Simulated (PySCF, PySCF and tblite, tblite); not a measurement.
# C4H3F3OS: telling isomers apart by computed NMR, part 2 of 4

PySCF and tblite. Atoms count from 0. Earlier steps stand in the parts before.

## 6. GFN2-xTB relaxation, isomer B, conformer 1

Job settings and geometry (Å):

```
{"job": {"xc": "GFN2-xTB", "basis": "xTB", "kind": "relax"}, "charge": 0, "multiplicity": 1}
F      2.911800    -0.534900     0.563400
C      1.630800    -0.643500     0.079000
O      0.904800     0.429700     0.651800
C     -0.354100     0.637400     0.069900
C     -0.745700     1.868900     0.083600
S     -1.289700     3.586000     0.076600
C     -1.282800    -0.522300    -0.130300
F     -2.414600    -0.149500    -0.767400
F     -0.706600    -1.484700    -0.907400
H      1.238700    -1.611900     0.431300
H      1.675000    -0.589400    -1.005000
H     -1.566300    -0.986400     0.828500
```

Standard output:

```text
step      E/eV     max force
  0    -856.68403    7.492
  1    -857.53688    4.215
  2    -857.74004    3.339
  3    -857.78592    1.545
  4    -857.80981    0.485
  5    -857.82022    0.477
  6    -857.82955    0.400
  7    -857.83422    0.203
  8    -857.83914    0.175
  9    -857.84371    0.293
 10    -857.84854    0.264
 11    -857.85345    0.220
 12    -857.85933    0.257
 13    -857.86627    0.259
 14    -857.87430    0.305
 15    -857.88236    0.260
 16    -857.88889    0.213
 17    -857.89368    0.193
 18    -857.89831    0.224
 19    -857.90391    0.217
 20    -857.90958    0.252
 21    -857.91414    0.219
 22    -857.91751    0.164
 23    -857.92049    0.191
 24    -857.92343    0.171
 25    -857.92592    0.135
 26    -857.92793    0.128
 27    -857.93017    0.133
 28    -857.93269    0.225
 29    -857.93690    0.174
 30    -857.94250    0.139
 31    -857.94456    0.188
 32    -857.94744    0.203
 33    -857.95233    0.228
 34    -857.95873    0.239
 35    -857.96496    0.204
 36    -857.96930    0.189
 37    -857.97243    0.150
 38    -857.97619    0.244
 39    -857.97683    0.344
 40    -857.98446    0.250
 41    -857.98854    0.154
 42    -857.99613    0.234
 43    -857.99968    0.236
 44    -858.00850    0.312
 45    -858.01278    0.243
 46    -858.01688    0.352
 47    -858.02200    0.209
 48    -858.02908    0.263
 49    -858.03892    0.408
 50    -858.04653    0.372
 51    -858.05798    0.313
 52    -858.06357    0.922
 53    -858.08358    0.417
 54    -858.09740    0.550
 55    -858.11417    0.562
 56    -858.12925    0.473
 57    -858.14453    0.656
 58    -858.15636    0.454
 59    -858.16523    0.340
 60    -858.17277    0.255
 61    -858.17920    0.227
 62    -858.18481    0.251
 63    -858.18650    0.141
 64    -858.18733    0.062
 65    -858.18774    0.056
 66    -858.18798    0.038
 67    -858.18798    0.038
 68    -858.18805    0.065
 69    -858.18817    0.036
 70    -858.18831    0.025
 71    -858.18839    0.026
 72    -858.18849    0.030
 73    -858.18859    0.030
 74    -858.18871    0.028
 75    -858.18886    0.035
 76    -858.18908    0.042
 77    -858.18940    0.050
 78    -858.18979    0.061
 79    -858.19019    0.053
 80    -858.19057    0.073
 81    -858.19098    0.085
 82    -858.19152    0.081
 83    -858.19235    0.105
 84    -858.19349    0.132
 85    -858.19493    0.121
 86    -858.19659    0.110
 87    -858.19818    0.096
 88    -858.19951    0.102
 89    -858.19729    0.373
 90    -858.20128    0.089
 91    -858.20201    0.073
 92    -858.20385    0.197
 93    -858.20518    0.102
 94    -858.20628    0.090
 95    -858.20401    0.527
 96    -858.20983    0.087
 97    -858.21139    0.088
 98    -858.20104    0.736
 99    -858.21319    0.084
100    -858.21445    0.081
101    -858.20455    0.737
102    -858.21699    0.067
103    -858.21842    0.078
104    -858.21847    0.379
105    -858.22147    0.089
106    -858.22235    0.089
107    -858.22418    0.112
108    -858.22498    0.082
109    -858.22617    0.109
110    -858.22704    0.112
111    -858.22799    0.079
112    -858.22845    0.054
113    -858.22884    0.042
114    -858.22907    0.043
115    -858.22925    0.044
116    -858.22955    0.038
117    -858.22983    0.027
118    -858.23000    0.026
119    -858.23013    0.029
120    -858.23025    0.032
121    -858.23038    0.034
122    -858.23052    0.032
123    -858.23064    0.025
124    -858.23076    0.027
125    -858.23088    0.031
126    -858.23098    0.028
127    -858.23107    0.020
128    -858.23115    0.021
129    -858.23122    0.018
130    -858.23128    0.018
131    -858.23132    0.017
132    -858.23135    0.017
133    -858.23139    0.014
134    -858.23143    0.029
135    -858.23147    0.014
136    -858.23150    0.013
137    -858.23151    0.013
138    -858.23154    0.015
139    -858.23158    0.016
140    -858.23163    0.018
141    -858.23168    0.021
142    -858.23175    0.026
143    -858.23187    0.031
144    -858.23203    0.034
145    -858.23217    0.025
146    -858.23225    0.018
147    -858.23228    0.018
148    -858.23231    0.017
149    -858.23234    0.015
150    -858.23237    0.022
151    -858.23241    0.027
152    -858.23246    0.028
153    -858.23254    0.032
154    -858.23266    0.041
155    -858.23280    0.044
156    -858.23294    0.035
157    -858.23305    0.023
158    -858.23313    0.016
159    -858.23318    0.013
160    -858.23321    0.020
161    -858.23321    0.017
162    -858.23324    0.007
163    -858.23324    0.005
164    -858.23325    0.003
```

Gain 1.549 eV; displacement 1.16 Å root mean square.

## 7. Shieldings, isomer B, conformer 1: PBE0/pcSseg-1

Job settings and geometry (Å):

```
{"job": {"xc": "PBE0", "basis": "pcSseg-1", "kind": "nmr", "pop": false}, "charge": 0, "multiplicity": 1}
F      2.151104     0.667756     1.103835
C      1.851796    -0.409633     0.312006
O      0.541681    -0.786679     0.455824
C     -0.411266     0.108017    -0.030927
C     -0.189001     1.343136    -0.413136
S     -0.008228     2.806663    -0.892826
C     -1.789248    -0.502755    -0.078069
F     -2.711718     0.275047     0.528949
F     -2.222747    -0.656802    -1.354520
H      2.467290    -1.248102     0.654270
H      2.099380    -0.108018    -0.718799
H     -1.777846    -1.489316     0.407366
```

Standard output:

```text
coarse grid: 12176 points
cycle   1  E = -926.1288272999  dE =  1.539e+00  |g| = 9.026e-01  |ddm| = 3.395e+00
cycle   2  E = -925.9690925070  dE =  1.597e-01  |g| = 1.353e+00  |ddm| = 1.451e+00
cycle   3  E = -926.2576592580  dE = -2.886e-01  |g| = 1.467e-01  |ddm| = 9.595e-01
cycle   4  E = -926.2604833329  dE = -2.824e-03  |g| = 1.054e-01  |ddm| = 2.336e-01
cycle   5  E = -926.2635719919  dE = -3.089e-03  |g| = 1.196e-02  |ddm| = 1.041e-01
cycle   6  E = -926.2635958657  dE = -2.387e-05  |g| = 5.870e-03  |ddm| = 1.372e-02
cycle   7  E = -926.2636020191  dE = -6.153e-06  |g| = 1.543e-03  |ddm| = 5.272e-03
final grid: 118720 points
cycle   8  E = -926.3493335294  dE = -2.828e-05  |g| = 1.396e-02  |ddm| = 3.108e-02
cycle   9  E = -926.3492373481  dE =  9.618e-05  |g| = 2.486e-02  |ddm| = 2.921e-02
cycle  10  E = -926.3493690591  dE = -1.317e-04  |g| = 3.503e-03  |ddm| = 2.178e-02
cycle  11  E = -926.3493722510  dE = -3.192e-06  |g| = 5.405e-04  |ddm| = 3.305e-03
cycle  12  E = -926.3493723026  dE = -5.159e-08  |g| = 2.461e-04  |ddm| = 6.923e-04
cycle  13  E = -926.3493723158  dE = -1.320e-08  |g| = 8.493e-05  |ddm| = 2.806e-04
cycle  14  E = -926.3493723173  dE = -1.520e-09  |g| = 2.097e-05  |ddm| = 7.949e-05
cycle  15  E = -926.3493723174  dE = -1.328e-10  |g| = 5.550e-06  |ddm| = 2.849e-05
converged SCF energy = -926.3493723174

GIAO shielding tensors (ppm)
atom      isotropic    diamagn.    paramagn.     s11        s22        s33       span
  0 F      344.357     473.108    -128.751    270.242    321.113    441.716    171.474
  1 C       80.790     239.183    -158.392     51.809     82.263    108.299     56.491
  2 O      264.848     397.840    -132.992     40.522    223.290    530.732    490.210
  3 C       42.949     252.913    -209.964    -31.660     56.125    104.383    136.043
  4 C     -142.204     264.817    -407.020   -241.003   -169.836    -15.772    225.231
  5 S     -367.842    1057.167   -1425.009  -1630.645    -86.361    613.480   2244.125
  6 C       57.180     237.335    -180.155     26.203     68.059     77.279     51.076
  7 F      302.550     470.261    -167.711    212.057    325.389    370.204    158.146
  8 F      298.526     470.991    -172.464    213.986    320.951    360.642    146.655
  9 H       25.396      26.874      -1.478     21.104     25.746     29.338      8.234
 10 H       26.313      28.373      -2.060     23.189     26.099     29.651      6.462
 11 H       24.298      27.531      -3.233     23.322     24.526     25.045      1.723
```

Run time: 25 s. Hardware: 1 thread of Intel Xeon Platinum 8375C at 2.90GHz, shared host; peak memory 1 GiB.

In short: HOMO -6.65 eV, LUMO -3.14 eV; dipole 2.43 D.

## 8. Averages, isomer B: properties at PBE0/pcSseg-1

Job settings and geometry (Å):

```
{"job": {"study": "conf", "smiles": "FCOC(=C=S)C(F)F", "search": {"seed": 7934, "n_embed": 200, "ff_keep": 26, "window": 2.5, "nmax": 4, "temps": [250, 298.15, 350], "t_ref": 298.15, "order": 0.001}, "level": {"nmr": {"xc": "PBE0", "basis": "pcSseg-1"}}, "kind": "conf"}, "charge": 0, "multiplicity": 1}
F      2.151104     0.667756     1.103835
C      1.851796    -0.409633     0.312006
O      0.541681    -0.786679     0.455824
C     -0.411266     0.108017    -0.030927
C     -0.189001     1.343136    -0.413136
S     -0.008228     2.806663    -0.892826
C     -1.789248    -0.502755    -0.078069
F     -2.711718     0.275047     0.528949
F     -2.222747    -0.656802    -1.354520
H      2.467290    -1.248102     0.654270
H      2.099380    -0.108018    -0.718799
H     -1.777846    -1.489316     0.407366
```

Standard output:

```text
conformer  sym    E(xTB)   E(DFT)   G(298.15 K)  weight  dipole/D
    1     C1      0.000    0.000    0.000   1.0000    2.429

mean shielding (ppm) by class
class atoms           250 K   298.15 K      350 K
  0 F  0            344.357    344.357    344.357
  1 C  1              80.79      80.79      80.79
  2 O  2            264.848    264.848    264.848
  3 C  3             42.949     42.949     42.949
  4 C  4           -142.203   -142.203   -142.203
  5 S  5           -367.842   -367.842   -367.842
  6 C  6              57.18      57.18      57.18
  7 F  7,8          300.538    300.538    300.538
  8 H  9,10          25.854     25.854     25.854
  9 H  11            24.298     24.298     24.298
```

The search (ETKDG, MMFF94s, GFN2-xTB) embedded 200 structures, kept 4 distinct ones after the force field and 2 after xTB; 1 was carried on (window 2.5 kcal/mol at the search's own energies). Energies: PBE0/pcSseg-1 with D3(BJ).

Conformer by conformer (298 K):

```tsv
no.	group	mirror pair	ΔE xTB	ΔE DFT	ΔG	weight (%)	μ (D)	F0–C1–O2–C3 (°)	C1–O2–C3–C6 (°)	O2–C3–C6–F7 (°)	A, B, C (GHz)
1	C1	yes	0.00	0.00	0.00	100.0	2.43	68	169	129	1.55, 1.02, 0.71
```

Energies in kcal/mol. ΔG holds xTB vibrations and rotation, symmetry numbers and mirror pairs.

Shifts against references run at the same level (¹⁹F CFCl3 170.9, ¹⁷O H2O 336.1, ³³S CS2 504, ¹H TMS 31.72, ¹³C TMS 186.9 ppm of shielding), by class of atoms, at 298 K:

```tsv
atoms	environment	average
C4	cumulene carbon	329.1
C3	alkene carbon bearing oxygen	144.0
C6	allylic sp3 CH bonded to 2 F	129.7
C1	sp3 CH2 bonded to F and O	106.1
H11	hydrogen on an allylic sp3 CH bonded to 2 F	7.42
H9, H10	hydrogen on an sp3 CH2 bonded to F and O	5.86
F7, F8	fluorine of a CF2 group	-129.6
F0	fluorine on an sp3 carbon	-173.4
O2	ether oxygen	71.2
S5	thione sulfur	872
```

## 9. GFN2-xTB relaxation, isomer C, conformer 1

Job settings and geometry (Å):

```
{"job": {"xc": "GFN2-xTB", "basis": "xTB", "kind": "relax"}, "charge": 0, "multiplicity": 1}
O      0.263500     2.414300     0.690100
S      0.269700     1.591100    -0.568400
C      1.504100     0.309200    -0.235100
C      0.932100    -0.809200     0.198200
C     -0.552100    -0.799000     0.358700
F     -0.897100    -0.666400     1.658100
F     -1.099400    -1.966900    -0.062600
C     -1.092600     0.374600    -0.458600
F     -1.395500    -0.033100    -1.732200
H      2.559300     0.447100    -0.344000
H      1.493800    -1.696400     0.486300
H     -1.984600     0.834000    -0.016400
```

Standard output:

```text
step      E/eV     max force
  0    -858.19889    2.887
  1    -858.30491    1.191
  2    -858.32771    0.546
  3    -858.33751    0.379
  4    -858.34194    0.186
  5    -858.34385    0.116
  6    -858.34527    0.091
  7    -858.34620    0.108
  8    -858.34702    0.107
  9    -858.34755    0.058
 10    -858.34787    0.048
 11    -858.34806    0.034
 12    -858.34806    0.034
 13    -858.34812    0.025
 14    -858.34821    0.026
 15    -858.34824    0.023
 16    -858.34829    0.022
 17    -858.34834    0.021
 18    -858.34839    0.022
 19    -858.34846    0.025
 20    -858.34852    0.021
 21    -858.34857    0.023
 22    -858.34860    0.022
 23    -858.34863    0.013
 24    -858.34865    0.011
 25    -858.34866    0.013
 26    -858.34868    0.017
 27    -858.34870    0.016
 28    -858.34872    0.013
 29    -858.34875    0.012
 30    -858.34877    0.016
 31    -858.34880    0.018
 32    -858.34883    0.018
 33    -858.34888    0.021
 34    -858.34892    0.019
 35    -858.34896    0.016
 36    -858.34899    0.014
 37    -858.34903    0.018
 38    -858.34908    0.021
 39    -858.34914    0.027
 40    -858.34921    0.024
 41    -858.34925    0.017
 42    -858.34927    0.012
 43    -858.34928    0.012
 44    -858.34930    0.013
 45    -858.34931    0.015
 46    -858.34933    0.013
 47    -858.34935    0.011
 48    -858.34936    0.013
 49    -858.34937    0.012
 50    -858.34938    0.010
 51    -858.34939    0.008
 52    -858.34941    0.010
 53    -858.34942    0.014
 54    -858.34943    0.012
 55    -858.34944    0.007
 56    -858.34944    0.007
 57    -858.34945    0.007
 58    -858.34945    0.007
 59    -858.34946    0.005
 60    -858.34946    0.002
```

Gain 0.151 eV; displacement 0.06 Å root mean square.

**GFN2-xTB relaxation, isomer C, conformer 2**

Job settings and geometry (Å):

```
{"job": {"xc": "GFN2-xTB", "basis": "xTB", "kind": "relax"}, "charge": 0, "multiplicity": 1}
O      2.727500     0.038400    -0.252500
S      1.520900    -0.026300     0.646000
C      0.548100     1.399000     0.220300
C     -0.724400     1.067800    -0.075200
C     -1.037200    -0.399900     0.026800
F     -1.890800    -0.780600    -0.968500
F     -1.658200    -0.652400     1.194300
C      0.293400    -1.145600    -0.078400
F      0.244900    -2.355400     0.551300
H      0.911700     2.416000     0.184200
H     -1.492300     1.768300    -0.347900
H      0.557700    -1.330000    -1.126500
```

Standard output:

```text
step      E/eV     max force
  0    -858.10772    3.589
  1    -858.26355    1.790
  2    -858.30843    0.662
  3    -858.32021    0.511
  4    -858.32652    0.194
  5    -858.32967    0.136
  6    -858.33162    0.137
  7    -858.33297    0.093
  8    -858.33382    0.092
  9    -858.33430    0.051
 10    -858.33458    0.046
 11    -858.33475    0.036
 12    -858.33475    0.036
 13    -858.33481    0.028
 14    -858.33488    0.019
 15    -858.33491    0.018
 16    -858.33500    0.027
 17    -858.33507    0.032
 18    -858.33516    0.028
 19    -858.33525    0.031
 20    -858.33537    0.046
 21    -858.33550    0.061
 22    -858.33568    0.064
 23    -858.33597    0.047
 24    -858.33633    0.059
 25    -858.33673    0.061
 26    -858.33717    0.088
 27    -858.33763    0.090
 28    -858.33807    0.057
 29    -858.33841    0.043
 30    -858.33864    0.041
 31    -858.33882    0.048
 32    -858.33900    0.040
 33    -858.33915    0.032
 34    -858.33927    0.030
 35    -858.33936    0.036
 36    -858.33942    0.028
 37    -858.33948    0.023
 38    -858.33952    0.027
 39    -858.33958    0.028
 40    -858.33964    0.027
 41    -858.33970    0.018
 42    -858.33973    0.011
 43    -858.33975    0.012
 44    -858.33977    0.012
 45    -858.33979    0.010
 46    -858.33980    0.009
 47    -858.33981    0.008
 48    -858.33982    0.009
 49    -858.33983    0.011
 50    -858.33984    0.011
 51    -858.33986    0.010
 52    -858.33987    0.008
 53    -858.33987    0.005
 54    -858.33987    0.005
 55    -858.33988    0.005
 56    -858.33988    0.006
 57    -858.33988    0.005
 58    -858.33988    0.003
```

The energy fell by 0.232 eV, and the atoms moved 0.14 Å (root mean square).

## 10. Shieldings, isomer C, conformer 1: PBE0/pcSseg-1

Job settings and geometry (Å):

```
{"job": {"xc": "PBE0", "basis": "pcSseg-1", "kind": "nmr", "pop": false}, "charge": 0, "multiplicity": 1}
O      0.275084     2.449567     0.603796
S      0.311290     1.640110    -0.602354
C      1.489041     0.288062    -0.231060
C      0.952888    -0.822940     0.229327
C     -0.547583    -0.825859     0.338775
F     -0.930670    -0.739668     1.643078
F     -1.083233    -1.986163    -0.112395
C     -1.093524     0.380205    -0.441915
F     -1.433232     0.005651    -1.705279
H      2.540152     0.481670    -0.343129
H      1.482048    -1.706244     0.550651
H     -1.961061     0.834923     0.044479
```

Standard output:

```text
coarse grid: 12176 points
cycle   1  E = -925.9833886070  dE =  1.856e+00  |g| = 1.205e+00  |ddm| = 3.475e+00
cycle   2  E = -924.5945108148  dE =  1.389e+00  |g| = 2.859e+00  |ddm| = 4.365e+00
cycle   3  E = -926.2100346048  dE = -1.616e+00  |g| = 4.335e-01  |ddm| = 3.869e+00
cycle   4  E = -926.2419898003  dE = -3.196e-02  |g| = 1.817e-01  |ddm| = 5.722e-01
cycle   5  E = -926.2471508994  dE = -5.161e-03  |g| = 3.779e-02  |ddm| = 1.354e-01
cycle   6  E = -926.2474275662  dE = -2.767e-04  |g| = 1.566e-02  |ddm| = 4.268e-02
cycle   7  E = -926.2474802741  dE = -5.271e-05  |g| = 4.491e-03  |ddm| = 1.525e-02
cycle   8  E = -926.2474848437  dE = -4.570e-06  |g| = 1.217e-03  |ddm| = 4.891e-03
final grid: 118720 points
cycle   9  E = -926.3335497857  dE = -3.166e-05  |g| = 1.183e-02  |ddm| = 3.060e-02
cycle  10  E = -926.3334849170  dE =  6.487e-05  |g| = 2.147e-02  |ddm| = 3.256e-02
cycle  11  E = -926.3335782289  dE = -9.331e-05  |g| = 2.648e-03  |ddm| = 2.270e-02
cycle  12  E = -926.3335795581  dE = -1.329e-06  |g| = 3.645e-04  |ddm| = 2.438e-03
cycle  13  E = -926.3335795749  dE = -1.684e-08  |g| = 1.747e-04  |ddm| = 3.755e-04
cycle  14  E = -926.3335795797  dE = -4.808e-09  |g| = 3.811e-05  |ddm| = 1.620e-04
cycle  15  E = -926.3335795800  dE = -3.154e-10  |g| = 1.265e-05  |ddm| = 5.485e-05
converged SCF energy = -926.3335795800

GIAO shielding tensors (ppm)
atom      isotropic    diamagn.    paramagn.     s11        s22        s33       span
  0 O      232.669     394.908    -162.239    -41.322    268.664    470.664    511.986
  1 S       82.292    1049.849    -967.557   -104.838     63.674    288.039    392.877
  2 C       31.502     260.758    -229.255    -78.873     41.410    131.970    210.843
  3 C       43.382     254.778    -211.396    -62.307     61.624    130.830    193.137
  4 C       53.860     240.831    -186.971     45.979     53.547     62.053     16.073
  5 F      265.785     473.452    -207.668    176.600    283.409    337.345    160.746
  6 F      303.455     470.876    -167.421    205.275    331.349    373.741    168.466
  7 C       74.420     248.791    -174.370     50.775     70.692    101.795     51.019
  8 F      387.341     469.975     -82.634    351.155    376.053    434.815     83.660
  9 H       24.409      29.996      -5.587     22.680     24.420     26.127      3.448
 10 H       24.796      29.499      -4.703     23.627     24.429     26.331      2.704
 11 H       26.248      28.950      -2.702     23.754     27.388     27.602      3.848
```

It took 28 s on 1 thread of Intel Xeon Platinum 8375C at 2.90GHz, shared host; peak memory 1 GiB.

This run: HOMO -7.51 eV, LUMO -1.77 eV; dipole 2.59 D.

## 11. Shieldings, isomer C, conformer 2: PBE0/pcSseg-1

Job settings and geometry (Å):

```
{"job": {"xc": "PBE0", "basis": "pcSseg-1", "kind": "nmr", "pop": false}, "charge": 0, "multiplicity": 1}
O      2.659411     0.050899    -0.464481
S      1.655629     0.006915     0.585085
C      0.527243     1.400748     0.250648
C     -0.718796     1.082763    -0.036897
C     -1.036720    -0.386321    -0.029469
F     -1.812967    -0.728405    -1.095329
F     -1.771567    -0.712002     1.066033
C      0.290990    -1.158003    -0.039739
F      0.240649    -2.257175     0.753349
H      0.928276     2.397535     0.294751
H     -1.521343     1.770258    -0.254295
H      0.560394    -1.467898    -1.055683
```

Standard output:

```text
coarse grid: 12176 points
cycle   1  E = -925.9794019874  dE =  1.859e+00  |g| = 1.215e+00  |ddm| = 3.475e+00
cycle   2  E = -924.5348239089  dE =  1.445e+00  |g| = 2.915e+00  |ddm| = 4.323e+00
cycle   3  E = -926.2128430269  dE = -1.678e+00  |g| = 4.214e-01  |ddm| = 3.781e+00
cycle   4  E = -926.2423435953  dE = -2.950e-02  |g| = 1.878e-01  |ddm| = 5.809e-01
cycle   5  E = -926.2478800797  dE = -5.536e-03  |g| = 3.460e-02  |ddm| = 1.372e-01
cycle   6  E = -926.2481138160  dE = -2.337e-04  |g| = 1.436e-02  |ddm| = 3.931e-02
cycle   7  E = -926.2481563431  dE = -4.253e-05  |g| = 3.978e-03  |ddm| = 1.359e-02
cycle   8  E = -926.2481598907  dE = -3.548e-06  |g| = 1.331e-03  |ddm| = 4.876e-03
final grid: 118720 points
cycle   9  E = -926.3350809912  dE = -3.132e-05  |g| = 1.251e-02  |ddm| = 3.028e-02
cycle  10  E = -926.3350064782  dE =  7.451e-05  |g| = 2.303e-02  |ddm| = 3.437e-02
cycle  11  E = -926.3351123540  dE = -1.059e-04  |g| = 2.615e-03  |ddm| = 2.410e-02
cycle  12  E = -926.3351136462  dE = -1.292e-06  |g| = 3.693e-04  |ddm| = 2.500e-03
cycle  13  E = -926.3351136645  dE = -1.828e-08  |g| = 1.647e-04  |ddm| = 3.865e-04
cycle  14  E = -926.3351136687  dE = -4.231e-09  |g| = 3.703e-05  |ddm| = 1.594e-04
cycle  15  E = -926.3351136690  dE = -3.042e-10  |g| = 6.262e-06  |ddm| = 5.259e-05
converged SCF energy = -926.3351136690

GIAO shielding tensors (ppm)
atom      isotropic    diamagn.    paramagn.     s11        s22        s33       span
  0 O      242.088     393.603    -151.515    -15.341    254.264    487.341    502.682
  1 S       92.293    1050.094    -957.801    -73.989     68.588    282.281    356.270
  2 C       31.079     260.879    -229.799    -73.209     40.515    125.932    199.141
  3 C       46.102     256.015    -209.914    -56.377     61.401    133.280    189.657
  4 C       59.518     241.113    -181.595     53.076     59.014     66.464     13.388
  5 F      266.267     472.826    -206.559    174.936    285.904    337.961    163.024
  6 F      287.952     471.096    -183.144    182.878    308.902    372.076    189.198
  7 C       58.354     248.094    -189.740     34.671     50.491     89.900     55.229
  8 F      395.189     467.779     -72.590    344.624    396.769    444.174     99.550
  9 H       24.664      30.224      -5.560     22.983     24.958     26.051      3.068
 10 H       24.936      29.711      -4.775     23.243     25.205     26.359      3.115
 11 H       25.910      29.262      -3.352     24.450     26.002     27.277      2.827
```

Wall time 27 s (1 thread of Intel Xeon Platinum 8375C at 2.90GHz, shared host); peak memory 0.99 GiB.

In short: HOMO -7.56 eV, LUMO -1.75 eV; dipole 2.81 D.

(Part 2 of 4 ends here.)
